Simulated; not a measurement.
# MgI2: one candidate structure, part 3 of 3

Where does MgI2 go from the start given, Cu2Sb type (P4/nmm, No. 129)?

DFT PBE, scalar-relativistic, plane waves, PAW. The steps go on from the part before.

## (6) Changed: ecutwfc 300 eV, chi_scale 0.1

Input file input.yaml:

```yaml
crystal:
  lattice:
    - [5.6972372157, 0.0, 0.0]
    - [0.0, 5.6972372157, 0.0]
    - [0.0, 0.0, 6.6670118903]
  atoms:
    - { symbol: Mg, position: [0.0, 0.5, 0.822857152] }
    - { symbol: Mg, position: [0.5, 0.0, 0.177142848] }
    - { symbol: I, position: [0.0, 0.0, 0.0] }
    - { symbol: I, position: [0.5, 0.5, 0.0] }
    - { symbol: I, position: [0.0, 0.5, 0.429503576] }
    - { symbol: I, position: [0.5, 0.0, 0.570496424] }
basis:
  ecutwfc: "300 eV"
kpoints:
  mp_grid: { grid: [6, 6, 6] }
hamiltonian:
  xc: pbe
scf:
  occupations: { method: gaussian, width: 0.02 }
  initial_density: { chi_scale: 0.1 }
output:
  forces: true
  eigenvalues: true
  stress: true
```

Launch:

```
dft run input.yaml --threads 1 --pin off --max-ram 2560MiB --backend cpu --events-out ev --progress --plain --runs-dir out
```

The program printed, shortened:

```text
Warning: basis.ecutwfc = 300 eV is below the records' recommended 420 eV, and the density's cutoff is lower with it unless basis.ecutrho_ratio is high enough to keep the records' density cutoff: compare with a run at a higher cutoff
Warning: RAYON_NUM_THREADS=1 ignored (pool sized by the plan → 1); use --threads N
[...]
Pseudopotentials: kind: paw
Pseudopotential: Mg, paw, valence charge 10, recommended cutoff 420 eV (normal), Mg.paw
Pseudopotential: I, paw, valence charge 17, recommended cutoff 420 eV (normal), I.paw
Functional definition: PBE
[...]
--- Forces (eV/Å), atoms counted from 1 ---
  atom   1  Mg     0.00000000     0.00000000     0.00626737
  atom   2  Mg    -0.00000000     0.00000000    -0.00626737
  atom   3  I      0.00000000     0.00000000     0.00000000
  atom   4  I     -0.00000000     0.00000000    -0.00000000
  atom   5  I     -0.00000000     0.00000000    -0.00253657
  atom   6  I      0.00000000     0.00000000     0.00253657
[...]
--- Stress (GPa, compression-positive) ---
       -0.027523       0.000000       0.000000
        0.000000      -0.027523       0.000000
        0.000000       0.000000      -0.008215
  P = ⅓ Tr σ = -0.0211 GPa (-0.211 kbar)
--- Band table (eV; the first three rows and the last of 40) ---
[...]
```

It took 22 s on 1 thread of Arm Neoverse V1, shared host; peak memory 0.46 GiB.

```
    run     ending   energy change  pressure (GPa)  gap (eV)  force (eV/Å)  cycles     time
 step 5  converged               0             0.0      0.45          0.01       -  3.8 min
variant  converged  +56.5 meV/atom             0.0      0.45          0.01       8     22 s
```

Changing the cutoff and start moves the energy by +56.5 meV/atom. The lower cutoff gives the higher energy: the smaller basis describes the state less well. The log warns that the cutoff is under what these potentials recommend, so the shift is basis error. The variant is not converged in its settings.

## (7) Results

What follows sums up all 3 parts. Changes of volume or cell count from the first structure of part 1.

Formation energies count from the elements, computed with the same settings in runs not shown here.

| quantity | value |
| --- | --- |
| cell | a = 5.697 Å, b = 5.697 Å, c = 6.667 Å, α = 90.00°, β = 90.00°, γ = 90.00° |
| space group | P4/nmm (No. 129) |
| volume | 36.07 Å³/atom |
| gap on the mesh | 0.45 eV |
| formation energy from the elements | -0.791 eV/atom |

**Reading.** The space group stayed P4/nmm, and from the first guess the volume went from 32.90 to 36.07 Å³/atom. With -0.79 eV/atom it lies under the elements, which doesn't yet make it stable against other compounds of them. Spin-orbit coupling is left out, which matters for the bands of I. Layers here are held mostly by dispersion, which this level lacks, so their spacing and the stiffness across them are unreliable there.

These are semilocal Kohn-Sham gaps, which aren't the measured quantity. Such gaps usually fall short of the measured ones; spin-orbit coupling, left out here, narrows gaps with I, so the two errors partly cancel.
